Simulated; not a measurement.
# TbBr: a trial structure relaxed, part 2 of 2

Aim: relax a trial structure of TbBr and see where it ends.

DFT PBE, scalar-relativistic, plane waves, PAW; 4f electrons in the core of a trivalent norm-conserving potential.

## Step 4: Final relaxation

The end of the coarse run is made exact in the group found at a tolerance of 0.06 Å and reduced to its primitive cell.

input.yaml reads:

```yaml
crystal:
  lattice:
    - [-2.0873745302, 2.0873745302, 2.9276777932]
    - [2.0873745302, -2.0873745302, 2.9276777932]
    - [2.0873745302, 2.0873745302, -2.9276777932]
  atoms:
    - { symbol: Tb, position: [0.0, 0.0, 0.0] }
    - { symbol: Br, position: [0.5, 0.5, 0.0] }
basis:
  ecutwfc: 690
kpoints:
  mp_grid: { grid: [18, 18, 18] }
hamiltonian:
  xc: pbe
  pseudopotentials:
    kind: paw
    paw: { Tb: "pseudopotentials/pbe/nc/lanthanide_3plus/Tb.nc.paw" }
scf:
  occupations: { method: gaussian, width: 0.1 }
output:
  forces: true
  stress: true
  eigenvalues: true
relax:
  adjacent_minimum: "off"
  f_tol: 0.01
  max_steps: 80
  cell: { stress_tol: 0.05 }
```

Started as:

```sh
$ dft run input.yaml --threads 1 --pin off --max-ram 2560MiB --backend cpu --events-out ev --progress --plain --runs-dir out
```

Standard output:

```text
Warning: RAYON_NUM_THREADS=1 ignored (pool sized by the plan → 1); use --threads N
Tb: read from a norm-conserving record beside PAW files; such a site has no one-centre terms, and under a hybrid no exact exchange with its core (scaled_semilocal), whatever hamiltonian.pseudopotentials.frozen_core_exchange says
Engine: dft, x86_64-unknown-linux-gnu
Pseudopotentials: kind: paw
Pseudopotential: Tb, nc, valence charge 11, recommended cutoff 680.284656 eV (normal), <dir>
Pseudopotential: Br, paw, valence charge 7, recommended cutoff 420 eV (normal), Br.paw
Functional definition: PBE
  parameter kappa = 0.804
  parameter beta = 0.06672455060314922
  exchange = pbe_x(kappa = kappa, mu = beta*pi^2/3)
  correlation = pbe_c(beta = beta)
Crystal: 2 atoms, lattice volume = 51.025 Å³
Basis set: ecut = 690 eV, 2085 PW (Γ), exchange–correlation on 72×72×72 points (8 copies of the dense FFT grid, shifted against one another)
Bands: 13, of which v1, the nominal top of the filled ones, is band 9 counted from 1 (8 counted from 0)
Symmetry: 16 space group operations
Space group: I4/mmm (ITA 139), of the structure as read, at distance tolerance 3.7e-5 Å
k-points: 480 of 5832
Non-local potential: Tb, projectors of the file, l = 0: 2, l = 1: 2, l = 2: 2, l = 3: 1
Non-local potential: Br, projectors of the file, l = 0: 2, l = 1: 2, l = 2: 2
PAW form: soft (Blöchl's): semilocal exchange-correlation on the pseudo side does not see the compensation charge
PAW one-centre angular grid: Br, 110 points (default); XC on 64 Gauss nodes
Initial density: superposition of atomic densities (chi_scale 0.1, normalization cell)
Initial wavefunctions: pseudopotential atomic-orbital guess
Functional: x = pbe(κ = 0.804, μ = 0.2195149727645171), c = pbe(β = 0.06672455060314922)
SCF iter   1: F=—  HF=-3945.101164 eV  |F-HF|=—  |Δ(HF+E_count)|=         —  Δρ=1.25e-2  dr2=4.49e-2  ethr=3.10e-3  ⟨swp⟩=7.9  Hψ=90873  notcnv=0
automatic band count: the SCF goes on with 17 bands, as 13 were too few: the levels above may hold too much charge
preconditioner: auto → Kerker (q_TF=auto, 2.293 Å⁻¹)  [metal: Δε(μ)=0.005 eV  Ē_g=9.117 eV  σ=0.100 eV  W_gap=0.03  n_scr=14 (ndim 8)  ℏωp=14.7 eV  f_vac=0.000  D(μ)=1.39/eV (n_scr^D=14)]
SCF iter   2: F=—  HF=-3945.096399 eV  |F-HF|=—  |Δ(HF+E_count)|=   4.76e-3  Δρ=7.10e-3  dr2=1.54e-2  ethr=2.49e-4  ⟨swp⟩=2.0  Hψ=13449  notcnv=0  defer=173
SCF iter   3: F=—  HF=-3945.095925 eV  |F-HF|=—  |Δ(HF+E_count)|=   4.74e-4  Δρ=1.12e-3  dr2=7.46e-4  ethr=8.57e-5  ⟨swp⟩=2.8  Hψ=9934  notcnv=0  defer=173
SCF iter   4: F=—  HF=-3945.095840 eV  |F-HF|=—  |Δ(HF+E_count)|=   8.42e-5  Δρ=3.58e-4  dr2=6.27e-5  ethr=4.14e-6  ⟨swp⟩=2.6  Hψ=10063  notcnv=0  defer=173
SCF iter   5: F=—  HF=-3945.095868 eV  |F-HF|=—  |Δ(HF+E_count)|=   2.78e-5  Δρ=9.93e-5  dr2=7.77e-6  ethr=3.49e-7  ⟨swp⟩=2.6  Hψ=10424  notcnv=0  defer=173
SCF iter   6: F=—  HF=-3945.095869 eV  |F-HF|=—  |Δ(HF+E_count)|=   7.40e-7  Δρ=5.59e-5  dr2=2.68e-6  ethr=4.31e-8  ⟨swp⟩=2.0  Hψ=8282  notcnv=0  defer=173
SCF iter   7: F=—  HF=-3945.095868 eV  |F-HF|=—  |Δ(HF+E_count)|=   8.16e-7  Δρ=1.85e-5  dr2=3.01e-7  ethr=1.49e-8  ⟨swp⟩=2.4  Hψ=9176  notcnv=0  defer=173
SCF iter   8: F=-3945.095868 eV  HF=-3945.095868 eV  |F-HF|=2.30e-9  |Δ(HF+E_count)|=   1.04e-7  Δρ=1.90e-6  dr2=3.31e-9  ethr=5.56e-10  ⟨swp⟩=11.4  Hψ=43396  notcnv=0
SCF 1 converged in 8 iterations: F = -3945.095868 eV  dr2 = 3.31e-9
relax step   1: F+E_penalty+E_count = -3945.09586808 eV  Δ(F+E_penalty+E_count) = +0.000e0 eV  max|allowed force component| = 7.889e-31 eV/Å  Δτ_max = 0.0000 Å  P = -0.087 GPa  Ω = 51.025 Å³  (8 SCF iters, dr2 threshold 1.00e-7 eV, accepted)
Crystal: 2 atoms, lattice volume = 50.897 Å³
Bands: 17, of which v1, the nominal top of the filled ones, is band 9 counted from 1 (8 counted from 0)
Initial density: handed on by an earlier stage of this run
Initial wavefunctions: those handed on with the density
iter 1 solved again at ethr=1.17e-7 eV; its pass at ethr=3.10e-3 eV (dr2=2.10e-5 eV) is discarded
SCF iter   1: F=—  HF=-3945.096378 eV  |F-HF|=—  |Δ(HF+E_count)|=         —  Δρ=3.38e-4  dr2=7.19e-5  ethr=1.17e-7  ⟨swp⟩=4.0  Hψ=60431  notcnv=0
eigensolver tolerance schedule calibrated: the retry pair's looser diagonalisation under-reported the residual by θ = 0.71 (0.16/decade); ethr = c·dr2/N_el runs at the constant in force after the calibration composes with the one it found (an armed cap, an earlier calibration), c = 3.9e-2
preconditioner: auto → Kerker (q_TF=auto, 2.294 Å⁻¹)  [metal: Δε(μ)=0.018 eV  Ē_g=9.216 eV  σ=0.100 eV  W_gap=0.10  n_scr=14 (ndim 8)  ℏωp=14.7 eV  f_vac=0.000  D(μ)=1.36/eV (n_scr^D=14)]
SCF iter   2: F=—  HF=-3945.096359 eV  |F-HF|=—  |Δ(HF+E_count)|=   1.91e-5  Δρ=1.94e-4  dr2=2.60e-5  ethr=1.17e-7  ⟨swp⟩=2.1  Hψ=10568  notcnv=0
SCF iter   3: F=—  HF=-3945.096348 eV  |F-HF|=—  |Δ(HF+E_count)|=   1.07e-5  Δρ=2.69e-5  dr2=3.19e-7  ethr=5.63e-8  ⟨swp⟩=3.2  Hψ=13128  notcnv=0
SCF iter   4: F=-3945.096348 eV  HF=-3945.096348 eV  |F-HF|=2.70e-9  |Δ(HF+E_count)|=   3.43e-9  Δρ=4.22e-6  dr2=7.87e-9  ethr=4.34e-10  ⟨swp⟩=7.9  Hψ=40310  notcnv=0
SCF 2 converged in 4 iterations: F = -3945.096348 eV  dr2 = 7.87e-9
relax step   2: F+E_penalty+E_count = -3945.09634793 eV  Δ(F+E_penalty+E_count) = -4.798e-4 eV  max|allowed force component| = 5.823e-29 eV/Å  Δτ_max = 0.0000 Å  P = +0.024 GPa  Ω = 50.897 Å³  energy of the carried Pulay correction = +4.245e-6 eV  (4 SCF iters, dr2 threshold 2.00e-7 eV, accepted)
Crystal: 2 atoms, lattice volume = 50.964 Å³
iter 1 solved again at ethr=3.79e-8 eV; its pass at ethr=3.10e-3 eV (dr2=6.82e-6 eV) is discarded
SCF iter   1: F=—  HF=-3945.096416 eV  |F-HF|=—  |Δ(HF+E_count)|=         —  Δρ=2.01e-4  dr2=2.54e-5  ethr=3.79e-8  ⟨swp⟩=4.1  Hψ=60388  notcnv=0
eigensolver tolerance schedule calibrated: the retry pair's looser diagonalisation under-reported the residual by θ = 0.73 (0.15/decade); ethr = c·dr2/N_el runs at the constant in force after the calibration composes with the one it found (an armed cap, an earlier calibration), c = 4.5e-2
preconditioner: auto → Kerker (q_TF=auto, 2.294 Å⁻¹)  [metal: Δε(μ)=0.034 eV  Ē_g=9.206 eV  σ=0.100 eV  W_gap=0.19  n_scr=14 (ndim 8)  ℏωp=14.7 eV  f_vac=0.000  D(μ)=1.36/eV (n_scr^D=14)]
SCF iter   2: F=—  HF=-3945.096410 eV  |F-HF|=—  |Δ(HF+E_count)|=   6.67e-6  Δρ=1.15e-4  dr2=9.27e-6  ethr=3.79e-8  ⟨swp⟩=2.0  Hψ=10635  notcnv=0
SCF iter   3: F=—  HF=-3945.096406 eV  |F-HF|=—  |Δ(HF+E_count)|=   3.87e-6  Δρ=1.59e-5  dr2=1.11e-7  ethr=2.32e-8  ⟨swp⟩=3.2  Hψ=12314  notcnv=0
SCF iter   4: F=-3945.096406 eV  HF=-3945.096406 eV  |F-HF|=1.07e-9  |Δ(HF+E_count)|=   4.83e-9  Δρ=2.24e-6  dr2=2.09e-9  ethr=1.68e-10  ⟨swp⟩=7.8  Hψ=38723  notcnv=0
SCF 3 converged in 4 iterations: F = -3945.096406 eV  dr2 = 2.09e-9
relax step   3: F+E_penalty+E_count = -3945.09640577 eV  Δ(F+E_penalty+E_count) = -5.785e-5 eV  max|allowed force component| = 2.391e-30 eV/Å  Δτ_max = 0.0000 Å  P = -0.041 GPa  Ω = 50.964 Å³  energy of the carried Pulay correction = +1.952e-6 eV  (4 SCF iters, dr2 threshold 6.71e-8 eV, accepted)
Crystal: 2 atoms, lattice volume = 50.922 Å³
iter 1 solved again at ethr=5.43e-9 eV; its pass at ethr=3.10e-3 eV (dr2=9.77e-7 eV) is discarded
SCF iter   1: F=—  HF=-3945.096414 eV  |F-HF|=—  |Δ(HF+E_count)|=         —  Δρ=3.46e-5  dr2=9.82e-7  ethr=5.43e-9  ⟨swp⟩=3.0  Hψ=58487  notcnv=0
preconditioner: auto → Kerker (q_TF=auto, 2.294 Å⁻¹)  [metal: Δε(μ)=0.034 eV  Ē_g=9.210 eV  σ=0.100 eV  W_gap=0.19  n_scr=14 (ndim 8)  ℏωp=14.7 eV  f_vac=0.000  D(μ)=1.36/eV (n_scr^D=14)]
SCF iter   2: F=—  HF=-3945.096414 eV  |F-HF|=—  |Δ(HF+E_count)|=   6.64e-8  Δρ=1.90e-5  dr2=3.00e-7  ethr=5.43e-9  ⟨swp⟩=1.0  Hψ=8162  notcnv=0
SCF iter   3: F=-3945.096413 eV  HF=-3945.096413 eV  |F-HF|=8.55e-10  |Δ(HF+E_count)|=   1.02e-7  Δρ=3.22e-6  dr2=5.28e-9  ethr=4.30e-11  ⟨swp⟩=6.6  Hψ=43038  notcnv=0
SCF 4 converged in 3 iterations: F = -3945.096413 eV  dr2 = 5.28e-9
relax step   4: F+E_penalty+E_count = -3945.09641348 eV  Δ(F+E_penalty+E_count) = -7.706e-6 eV  max|allowed force component| = 6.311e-30 eV/Å  Δτ_max = 0.0000 Å  P = -0.001 GPa  Ω = 50.922 Å³  energy of the carried Pulay correction = +3.365e-6 eV  (3 SCF iters, dr2 threshold 7.74e-9 eV, accepted)
Initial wavefunctions: pseudopotential atomic-orbital guess (no wavefunctions were taken with the density)
iter 1 solved again at ethr=1.71e-6 eV; its pass at ethr=3.10e-3 eV (dr2=3.08e-4 eV) is discarded
SCF iter   1: F=—  HF=-3945.096412 eV  |F-HF|=—  |Δ(HF+E_count)|=         —  Δρ=5.02e-6  dr2=6.75e-9  ethr=1.71e-6  ⟨swp⟩=4.0  Hψ=76375  notcnv=0
eigensolver tolerance schedule: the retry pair's looser diagonalisation over-reported the residual by 45529.57 of it (diagonalisation noise at an unbounded share of the residual, at the tolerance the schedule requests for it); recorded, not acted on — ethr = c·dr2/N_el stays at c = 1.0e-1
preconditioner: auto → Kerker (q_TF=auto, 2.294 Å⁻¹)  [metal: Δε(μ)=0.034 eV  Ē_g=9.211 eV  σ=0.100 eV  W_gap=0.19  n_scr=14 (ndim 8)  ℏωp=14.7 eV  f_vac=0.000  D(μ)=1.36/eV (n_scr^D=14)]
SCF iter   2: F=—  HF=-3945.096411 eV  |F-HF|=—  |Δ(HF+E_count)|=   2.90e-7  Δρ=3.16e-6  dr2=2.71e-9  ethr=3.75e-11  ⟨swp⟩=4.7  Hψ=19911  notcnv=0
SCF iter   3: F=—  HF=-3945.096411 eV  |F-HF|=—  |Δ(HF+E_count)|=  7.08e-10  Δρ=8.44e-7  dr2=4.82e-10  ethr=1.51e-11  ⟨swp⟩=1.4  Hψ=8979  notcnv=0
SCF iter   4: F=—  HF=-3945.096411 eV  |F-HF|=—  |Δ(HF+E_count)|=    0.00e0  Δρ=5.20e-7  dr2=1.04e-10  ethr=2.68e-12  ⟨swp⟩=2.1  Hψ=10343  notcnv=0
SCF iter   5: F=-3945.096411 eV  HF=-3945.096411 eV  |F-HF|=8.19e-12  |Δ(HF+E_count)|=  1.73e-11  Δρ=2.02e-7  dr2=1.32e-11  ethr=1.00e-12  ⟨swp⟩=7.1  Hψ=45386  notcnv=0
SCF 5 converged in 5 iterations: F = -3945.096411 eV  dr2 = 1.32e-11
relax step   5: F+E_penalty+E_count = -3945.09641137 eV  Δ(F+E_penalty+E_count) = +2.109e-6 eV  max|allowed force component| = 7.889e-31 eV/Å  Δτ_max = 0.0000 Å  P = -0.002 GPa  Ω = 50.922 Å³  stress off target by 2.18e-3 GPa  SCF on the basis re-selected at this cell (its energy is not comparable with the rows above)  (5 SCF iters)
basis re-selected at this cell: Δ(F+E_penalty+E_count) = +2.109e-6 eV, ΔP = -0.000 GPa vs the last step (what re-selecting the basis moved, of the pressure what is left beyond the Pulay correction that the steps carried, after the strain that the cell walked since its last selection, with what the two solves' SCF thresholds leave and, on support functions, any second-order correction that the steps lacked; it is no measure of the basis error at this ecutwfc). This SCF's stress stands 2.18e-3 GPa from its target on what of the cell is left free (relax.cell.stress_tol is 5.00e-2 GPa) and its largest allowed force component is 7.89e-31 eV/Å (relax.f_tol is 1.00e-2 eV/Å): within both
SCF converged after 5 iterations
Free energy (F): -3945.096411 eV
Harris-Foulkes:  -3945.096411 eV  (|F-HF|=8.19e-12)
Internal energy: -3945.089611 eV  (E = F + TS)
E sigma→0 (E₀):  -3945.093011 eV
Entropy (-TS):   -0.006801 eV (-3.400 meV/atom)
Fermi energy:    11.894913 eV
--- Per-component energies (eV) ---
  E_band       = -105.462414
  E_kinetic    = 417.033959
  E_local      = -688.087400  (includes V_loc(G=0)·N_el)
  E_nonlocal   = 101.714704
  E_hartree    = 189.145552
  E_xc         = -558.841139
  E_vxc        = -302.581006  (∫ρ·V_xc dr)
  E_paw        = -2246.932420  (= ΣΔE_a)
  E_vpaw       = -11.833728  (= ΣTr[D̂ρ^β])
  E_aug_tail   = -0.000000  (compensation charges beyond the density's cutoff)
  E_ewald      = -1159.122868
  E_smearing   = -0.006801  (= −TS)
  E_closure    = -0.000000  (closes the sum)
  Σ components = -3945.096411   (vs F -3945.096411, Δ=0.00e0)
--- Forces (eV/Å), atoms counted from 1 ---
  atom   1  Tb     0.00000000     0.00000000     0.00000000
  atom   2  Br     0.00000000     0.00000000     0.00000000
  max |Σ_I F_I| component: 4.73e-30 eV/Å
--- Stress (GPa, compression-positive) ---
       -0.002185      -0.000000       0.000000
       -0.000000      -0.002185      -0.000000
        0.000000      -0.000000      -0.000503
  P = ⅓ Tr σ = -0.0016 GPa (-0.016 kbar)
--- Band table (eV; the first three rows and the last of 480) ---
  k-point 0: bands = ["-35.4273", "-12.1136", "-12.1136", "-12.1136", "-6.8807", "6.0806", "6.0806", "6.0806", "10.3007", "11.2423", "11.2423", "11.2425", "11.9745", "11.9746", "17.5694", "23.1774", "23.1777"]
  k-point 1: bands = ["-35.4269", "-12.1241", "-12.1159", "-12.1159", "-6.8545", "5.8591", "6.0509", "6.0509", "10.4835", "11.1552", "11.3655", "11.3658", "12.0027", "12.2158", "17.7421", "22.6411", "22.6415"]
  k-point 2: bands = ["-35.4259", "-12.1522", "-12.1223", "-12.1223", "-6.7849", "5.3700", "5.9736", "5.9736", "10.8304", "10.9240", "11.7173", "11.7175", "12.0850", "12.9556", "18.2252", "21.7183", "21.7187"]
  k-point 479: bands = ["-35.4156", "-12.2988", "-12.1882", "-12.1882", "-6.6087", "4.6726", "5.6006", "5.6006", "9.3626", "12.8923", "13.0907", "14.3436", "14.7844", "14.7844", "17.0347", "21.0779", "21.0779"]
--- Relaxed structure (4 steps of the walk, 4 accepted, 1 SCFs on fresh bases) ---
  F+E_penalty+E_count = -3945.09641137 eV   max|allowed force component| = 7.889e-31 eV/Å   (the final SCF, on the basis selected at the relaxed cell)
  cell:  # Å, volume = 50.9219 Å³
    - [-2.0802394694929025, 2.0802394694929025, 2.9418320920147862]
    - [2.0802394694929025, -2.0802394694929025, 2.9418320920147862]
    - [2.0802394694929025, 2.0802394694929025, -2.9418320920147862]
  atoms:
    - { symbol: Tb, position: [-4.929442977019766e-71, -1.2614446079255528e-36, -1.2614446079255528e-36] }
    - { symbol: Br, position: [0.49999999999999994, 0.49999999999999994, -1.1749097138283456e-34] }
```

Run time: 7.8 min. Hardware: 1 thread of AMD EPYC (Zen 3), shared host; peak memory 1.1 GiB.

The steps of the relaxation:

```
step  energy from step 1 (eV/cell)  largest force component (eV/Å)  pressure (GPa)  volume (Å³)
   1                        0.0000                          0.0000           -0.09        51.03
   2                       -0.0005                          0.0000            0.02        50.90
   3                       -0.0005                          0.0000           -0.04        50.96
   4                       -0.0005                          0.0000            0.00        50.92
   5                       -0.0005                          0.0000            0.00        50.92
```

Step 1 is the start. Step 5 repeats the geometry before it on a plane-wave basis chosen anew for that cell, so its energy need not be comparable with the rows above.

Lengths and angles in the start's conventional setting:

|  | before | after | change |
| --- | --- | --- | --- |
| a (Å) | 4.175 | 4.160 | -0.3 % |
| b (Å) | 4.175 | 4.160 | -0.3 % |
| c (Å) | 5.855 | 5.884 | +0.5 % |
| volume (Å³/atom) | 25.51 | 25.46 | -0.2 % |
| shortest distance (Å) | 2.928 | 2.942 | +0.5 % |
| space group (0.01 Å) | I4/mmm | Fm-3m | changed |

## Step 5: A further run, with the input changed

input.yaml reads:

```yaml
crystal:
  lattice:
    - [-2.0802394695, 2.0802394695, 2.941832092]
    - [2.0802394695, -2.0802394695, 2.941832092]
    - [2.0802394695, 2.0802394695, -2.941832092]
  atoms:
    - { symbol: Tb, position: [0.0, 0.0, 0.0] }
    - { symbol: Br, position: [0.5, 0.5, 0.0] }
basis:
  ecutwfc: 690
  ecutrho_ratio: 2
kpoints:
  mp_grid: { grid: [18, 18, 18] }
hamiltonian:
  xc: pbe
  pseudopotentials:
    kind: paw
    paw: { Tb: "pseudopotentials/pbe/nc/lanthanide_3plus/Tb.nc.paw" }
scf:
  occupations: { method: gaussian, width: 0.1 }
  max_iter: 50
output:
  forces: true
  eigenvalues: true
  stress: true
```

Started as:

```sh
$ dft run input.yaml --threads 1 --pin off --max-ram 2560MiB --backend cpu --events-out ev --progress --plain --runs-dir out
```

Standard output, cut to the lines that bear on the results:

```text
Warning: 32 symmetry operations that the atoms keep within the bar at which the run's group was sought (crystal.symmetry.tolerance 1.0e-5, or twice it) were not taken beside the 16 unitary ones that the detection took (of a slab, those that keep its plane). If the more symmetric cell is [...]
Warning: basis.ecutrho_ratio = 2 (ecutrho = 1380 eV) is below the records' recommended 2721.138625 eV
settings of this run that can trade accuracy for cost: basis.ecutrho_ratio < 4. Do not mix this run's numbers with those of runs without the same settings; the input reference describes each key
Warning: RAYON_NUM_THREADS=1 ignored (pool sized by the plan → 1); use --threads N
Tb: read from a norm-conserving record beside PAW files; such a site has no one-centre terms, and under a hybrid no exact exchange with its core (scaled_semilocal), whatever hamiltonian.pseudopotentials.frozen_core_exchange says
[...]
[... 2 set-up lines as earlier in the session ...]
[...]
SCF iter   8: F=-3945.096434 eV  HF=-3945.096434 eV  |F-HF|=2.56e-9  |Δ(HF+E_count)|=   1.05e-7  Δρ=1.99e-6  dr2=3.63e-9  ethr=5.56e-10  ⟨swp⟩=11.4  Hψ=43280  notcnv=0
[...]
SCF converged after 8 iterations
Free energy (F): -3945.096434 eV
[...]
E sigma→0 (E₀):  -3945.093034 eV
Entropy (-TS):   -0.006801 eV (-3.401 meV/atom)
Fermi energy:    11.894946 eV
[...]
--- Forces (eV/Å), atoms counted from 1 ---
  atom   1  Tb     0.00000000    -0.00000000     0.00000000
  atom   2  Br     0.00000000    -0.00000000    -0.00000000
[...]
--- Stress (GPa, compression-positive) ---
       -0.000782       0.000000       0.000000
        0.000000      -0.000782      -0.000000
        0.000000      -0.000000       0.000897
  P = ⅓ Tr σ = -0.0002 GPa (-0.002 kbar)
--- Band table (eV; the first three rows and the last of 480) ---
  k-point 0: bands = ["-35.4273", "-12.1136", "-12.1136", "-12.1136", "-6.8806", "6.0806", "6.0806", "6.0807", "10.3008", "11.2423", "11.2423", "11.2426", "11.9745", "11.9746", "17.5695", "23.1774", "23.1778"]
[...]
settings of this run that can trade accuracy for cost: basis.ecutrho_ratio < 4. Do not mix this run's numbers with those of runs without the same settings; the input reference describes each key
```

Wall time 3.1 min (1 thread of AMD EPYC (Zen 3), shared host); peak memory 1.1 GiB.

## Step 6: Checking the result

The program finished normally, with warnings (cutoff below recommended, mixed paw set, near symmetry operations not taken). Its log warns: «32 symmetry operations that the atoms keep within the bar at which the run's group was sought (crystal.symmetry.tolerance 1.0e-5 ...»

In the input, basis.ecutrho_ratio is 2. The risk: density grid too coarse. No harm here: the energy lies within 1 meV an atom of the sound run's.

To undo it: delete basis.ecutrho_ratio (the default then holds).

```tsv
run	ending	energy change	pressure (GPa)	gap (eV)	force (eV/Å)	cycles	time
step 4	converged	0	0.0	0.00	0.00	-	7.8 min
altered	converged	0.0 meV/atom	0.0	0.00	0.00	8	3.1 min
```

Changing the numerical grids leaves the energy as it was (0.0 meV/atom).

## Step 7: Summary of results

The summary covers parts 1 to 2. Changes of volume or cell count from the first structure of part 1.

| quantity | value |
| --- | --- |
| symmetry at the end (tolerance 0.05 Å) | space group Fm-3m (No. 225) |
| conventional cell | a = 5.884 Å, b = 5.884 Å, c = 5.884 Å, α = 90.00°, β = 90.00°, γ = 90.00° |
| volume | 25.46 Å³/atom |
| energy over the elements | -0.73 eV/atom |
| gap on the mesh | none (metal) |

**Reading.** The symmetry goes from space group I4/mmm (No. 139) to space group Fm-3m (No. 225), and the volume per atom shrinks by 14.2 % from the first guess. A negative formation energy is needed for stability but isn't enough; other structures and compounds were not set against it here. No finished test with a distortion of lower symmetry is shown, so the end may be a saddle point. Spin-orbit coupling is left out for Tb. The lanthanide's 4f electrons sit in the core of its potential, so it is trivalent by construction and shows no f bands or moments.

